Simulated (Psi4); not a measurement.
# SiF4 (silicon tetrafluoride) at B3LYP/6-31G(d) (spherical functions)

Aim: the vertical ionisation energy of SiF4 (silicon tetrafluoride) at B3LYP/6-31G* (spherical functions), from 2 runs. The job is set up through a Python script.

The results are computed with Psi4 1.11.

6 further runs of the same task are left out: 4 that didn't finish, 2 set aside as unsound or not needed. Runs told in other sessions of the task aren't counted.

### 1 Starting point

SiF4 has 5 atoms, charge 0, and is taken as a singlet. SMILES: `F[Si](F)(F)F`. Geometry: relaxed at PBE0-D4/def2-TZVP.

Bond lengths: F1–Si2 1.562 Å, Si2–F3 1.562 Å, Si2–F4 1.562 Å, Si2–F5 1.562 Å. Angles: F1–Si2–F3 109.5°, F1–Si2–F4 109.5°, F1–Si2–F5 109.5°, F3–Si2–F4 109.5°, F3–Si2–F5 109.5°, F4–Si2–F5 109.5°.

### 2 Energy and forces at B3LYP/6-31G(d) (spherical functions)

Contents of f4si.py:

```python
import psi4

psi4.set_memory('2200 MB')
psi4.set_num_threads(1)
psi4.core.set_output_file('run.log', False)

mol = psi4.geometry("""
F      0.27060878    -1.49653081     2.52932283
Si     0.00000000     0.00000000     0.00000000
F     -1.97873223     2.16264037     0.34345772
F     -0.90183400    -1.82889584    -2.13357638
F      2.60995744     1.16278628    -0.73920417
units au
symmetry c1
no_reorient
no_com
""")

options = {'basis': '6-31G*', 'puream': True, 'e_convergence': 1e-09, 'd_convergence': 1e-08, 'scf_type': 'pk', 'dft_radial_points': 99, 'dft_spherical_points': 590}
psi4.set_options(options)

E, wfn = psi4.gradient('b3lyp', molecule=mol, return_wfn=True)
psi4.oeprop(wfn, 'LOWDIN_CHARGES', 'QUADRUPOLE', 'MULLIKEN_CHARGES')
print('gradient / Eh bohr^-1')
print(E.np.round(6))
print(f'energy = {wfn.energy():.10f} Eh')
for k, v in sorted(psi4.core.scalar_variables().items()):
    print(f'{k:45s} {v:18.10f}')
```

Command:

```bash
python f4si.py
```

run.log:

```text
[...]
  Running in c1 symmetry.
[...]
  Nuclear repulsion =  271.610939672797599
[...]
  Multiplicity = 1
[...]
  Nalpha       = 25
  Nbeta        = 25
[...]
    Number of basis functions: 74
[...]
   @RKS iter   1:  -688.96723213809730   -3.99013e-01   8.96878e-03 DIIS/ADIIS
[...]
   @RKS iter   9:  -689.09909396854346   -1.36424e-12   7.75920e-10 DIIS
[...]
    Orbital Energies [Eh]
    ---------------------
    Doubly Occupied:
       1A    -66.278764     2A    -24.726749     3A    -24.726713
       4A    -24.726712     5A    -24.726711     6A     -5.422176
       7A     -3.781678     8A     -3.781678     9A     -3.781677
      10A     -1.257936    11A     -1.221110    12A     -1.221108
      13A     -1.221107    14A     -0.611272    15A     -0.539649
      16A     -0.539648    17A     -0.539648    18A     -0.481736
      19A     -0.481733    20A     -0.475612    21A     -0.475611
      22A     -0.475611    23A     -0.438206    24A     -0.438205
      25A     -0.438205
[...]
  @RKS Final Energy:  -689.09909396854346
   => Energetics <=
    Nuclear Repulsion Energy =            271.6109396727975991
    One-Electron Energy =               -1499.3768902135921053
    Two-Electron Energy =                 589.5867534534736478
    DFT Exchange-Correlation Energy =     -50.9198968812224919
    Empirical Dispersion Energy =           0.0000000000000000
    VV10 Nonlocal Energy =                  0.0000000000000000
    Total Energy =                       -689.0990939685434569
[...]
  -Total Gradient:
     Atom            X                  Y                   Z
    ------   -----------------  -----------------  -----------------
       1       -0.001551488800     0.008434647266    -0.014209191437
       2       -0.000001700943    -0.000005326332     0.000000905203
       3        0.011164936292    -0.012162787546    -0.001932954538
       4        0.005090006162     0.010336879407     0.012022707596
       5       -0.014672071040    -0.006503652535     0.004153011720
[...]
 Multipole Moments:
 ------------------------------------------------------------------------------------
     Multipole            Electronic (a.u.)      Nuclear  (a.u.)        Total (a.u.)
 ------------------------------------------------------------------------------------
 L = 1.  Multiply by 2.5417464519 to convert [e a0] to [Debye]
 Dipole X            :         -0.0000041           -0.0000001           -0.0000042
 Dipole Y            :         -0.0000109           -0.0000000           -0.0000109
 Dipole Z            :          0.0000002           -0.0000000            0.0000002
 Magnitude           :                                                    0.0000117
 L = 2.  Multiply by 1.3450342976 to convert [e a0^2] to [Debye ang]
 Quadrupole XX       :       -128.0680363          104.5241348          -23.5439015
 Quadrupole XY       :          0.0007209           -0.0006968            0.0000241
[...]
  Mulliken Charges: (a.u.)
   Center  Symbol    Alpha    Beta     Spin     Total
       1     F     4.68250  4.68250  0.00000 -0.36501
       2    SI     6.26998  6.26998  0.00000  1.46004
       3     F     4.68250  4.68250  0.00000 -0.36501
       4     F     4.68250  4.68250  0.00000 -0.36501
       5     F     4.68251  4.68251  0.00000 -0.36501
   Total alpha = 25.00000, Total beta = 25.00000, Total charge = -0.00000
  Lowdin Charges: (a.u.)
   Center  Symbol    Alpha    Beta     Spin     Total
       1     F     4.60750  4.60750  0.00000 -0.21500
[...]
```

On the terminal:

```text
gradient / Eh bohr^-1
[[-1.5510e-03  8.4350e-03 -1.4209e-02]
 [-2.0000e-06 -5.0000e-06  1.0000e-06]
 [ 1.1165e-02 -1.2163e-02 -1.9330e-03]
 [ 5.0900e-03  1.0337e-02  1.2023e-02]
 [-1.4672e-02 -6.5040e-03  4.1530e-03]]
energy = -689.0990939685 Eh
CURRENT ENERGY                                   -689.0990939685
CURRENT REFERENCE ENERGY                         -689.0990939685
DD SOLVATION ENERGY                                 0.0000000000
DFT FUNCTIONAL TOTAL ENERGY                      -689.0990939685
DFT TOTAL ENERGY                                 -689.0990939685
DFT VV10 ENERGY                                     0.0000000000
DFT XC ENERGY                                     -50.9198968812
GRID ELECTRONS ALPHA                               24.9999993845
GRID ELECTRONS BETA                                24.9999993845
GRID ELECTRONS TOTAL                               49.9999987690
NUCLEAR REPULSION ENERGY                          271.6109396728
ONE-ELECTRON ENERGY                             -1499.3768902136
PCM POLARIZATION ENERGY                             0.0000000000
PE ENERGY                                           0.0000000000
SCF ITERATION ENERGY                             -689.0990939685
SCF ITERATIONS                                      9.0000000000
SCF TOTAL ENERGY                                 -689.0990939685
TWO-ELECTRON ENERGY                               589.5867534535
XC GRID RADIAL POINTS                              99.0000000000
XC GRID SPHERICAL POINTS                          590.0000000000
XC GRID TOTAL POINTS                           281762.0000000000
```

Run time: 13 s. Hardware: 1 thread of Intel Xeon Platinum 8375C at 2.90GHz (Ice Lake), shared host; peak memory 0.77 GiB.

### 3 The doublet cation: a single-point energy at UB3LYP/6-31G(d) (spherical functions)

Contents of f4si.py:

```python
import psi4

psi4.set_memory(2200000000)
psi4.set_num_threads(1)
psi4.core.set_output_file('f4si.out', False)

mol = psi4.geometry("""
1 2
F      0.143200    -0.791930     1.338460
Si     0.000000     0.000000     0.000000
F     -1.047100     1.144420     0.181750
F     -0.477230    -0.967810    -1.129040
F      1.381130     0.615320    -0.391170
symmetry c1
no_reorient
no_com
""")

psi4.set_options({
    'reference': 'uks',
    'puream': True,
    'e_convergence': 1e-09,
    'd_convergence': 1e-08,
    'scf_type': 'pk',
    'dft_radial_points': 99,
    'dft_spherical_points': 590,
    'maxiter': 100,
})

E, wfn = psi4.energy('b3lyp/6-31G*', molecule=mol, return_wfn=True)
psi4.oeprop(wfn, 'MAYER_INDICES', 'LOWDIN_CHARGES', 'MULLIKEN_CHARGES')
print(f'total energy {E:.8f} hartree = {E * 27.211386:.5f} eV')
```

Command:

```bash
python f4si.py
```

f4si.out, cut to the lines that bear on the results:

```text
[...]
  Running in c1 symmetry.
[...]
  Nuclear repulsion =  271.610939525492370
[...]
  Multiplicity = 2
[...]
  Nalpha       = 25
  Nbeta        = 24
[...]
    Number of basis functions: 74
[...]
   @UKS iter   1:  -688.49992328805718    6.82963e-02   5.17892e-03 DIIS/ADIIS
[...]
   @UKS iter  19:  -688.54903064256382   -3.41061e-13   4.98436e-09 DIIS
[...]
   @S^2 Observed:                7.548657708E-01
[...]
  @UKS Final Energy:  -688.54903064256382
   => Energetics <=
    Nuclear Repulsion Energy =            271.6109395254923697
    One-Electron Energy =               -1483.8907133952739059
    Two-Electron Energy =                 574.2323874115999160
    DFT Exchange-Correlation Energy =     -50.5016441843821440
    Empirical Dispersion Energy =           0.0000000000000000
    VV10 Nonlocal Energy =                  0.0000000000000000
    Total Energy =                       -688.5490306425638209
  UHF NO Occupations:
  HONO-2 :   23  A 1.9990825
  HONO-1 :   24  A 1.9990823
[...]
 Multipole Moments:
 ------------------------------------------------------------------------------------
     Multipole            Electronic (a.u.)      Nuclear  (a.u.)        Total (a.u.)
 ------------------------------------------------------------------------------------
 L = 1.  Multiply by 2.5417464519 to convert [e a0] to [Debye]
 Dipole X            :          0.0000049            0.0000000            0.0000049
 Dipole Y            :          0.0000195           -0.0000000            0.0000195
 Dipole Z            :         -0.0000058           -0.0000000           -0.0000058
 Magnitude           :                                                    0.0000210
[...]
  Mulliken Charges: (a.u.)
   Center  Symbol    Alpha    Beta     Spin     Total
       1     F     4.70796  4.43663  0.27133 -0.14459
       2    SI     6.16816  6.25349 -0.08533  1.57835
       3     F     4.70796  4.43662  0.27134 -0.14458
       4     F     4.70796  4.43663  0.27133 -0.14459
       5     F     4.70796  4.43662  0.27134 -0.14458
   Total alpha = 25.00000, Total beta = 24.00000, Total charge =  1.00000
  Lowdin Charges: (a.u.)
   Center  Symbol    Alpha    Beta     Spin     Total
       1     F     4.63065  4.36313  0.26752  0.00622
[...]
```

Standard output:

```text
total energy -688.54903064 hartree = -18736.37345 eV
```

Wall time 26 s (1 thread of Intel Xeon Platinum 8375C at 2.90GHz (Ice Lake), shared host); peak memory 0.77 GiB.

### 4 Summary of results

At B3LYP/6-31G* (spherical functions):

| quantity | value |
| --- | --- |
| singlet SiF4: total energy | -689.09909 Eh |
| singlet SiF4: dipole moment | 0.00 D |
| singlet SiF4: HOMO energy | -11.92 eV |
| singlet SiF4: LUMO energy | 0.44 eV |
| singlet SiF4: HOMO–LUMO gap | 12.37 eV |
| singlet SiF4: largest force on an atom | 0.856 eV/Å |
| doublet cation: total energy | -688.54903 Eh |
| doublet cation: HOMO energy (highest over α and β) | -19.68 eV |
| doublet cation: LUMO energy (lowest over α and β) | -18.02 eV |
| doublet cation: ⟨S²⟩ | 0.755 |
| vertical ionisation energy (to the doublet cation) | 14.968 eV |

What this shows: Removing an electron at fixed nuclei costs 14.97 eV (1444 kJ/mol). The largest force (singlet SiF4) is 0.86 eV/Å: the shape isn't a stationary point for this species at this level. −ε(HOMO) before ionisation, 11.92 eV, is 3.04 eV below this ionisation energy. Mulliken charges (singlet SiF4) run from -0.37 on F1 to +1.46 on Si2.
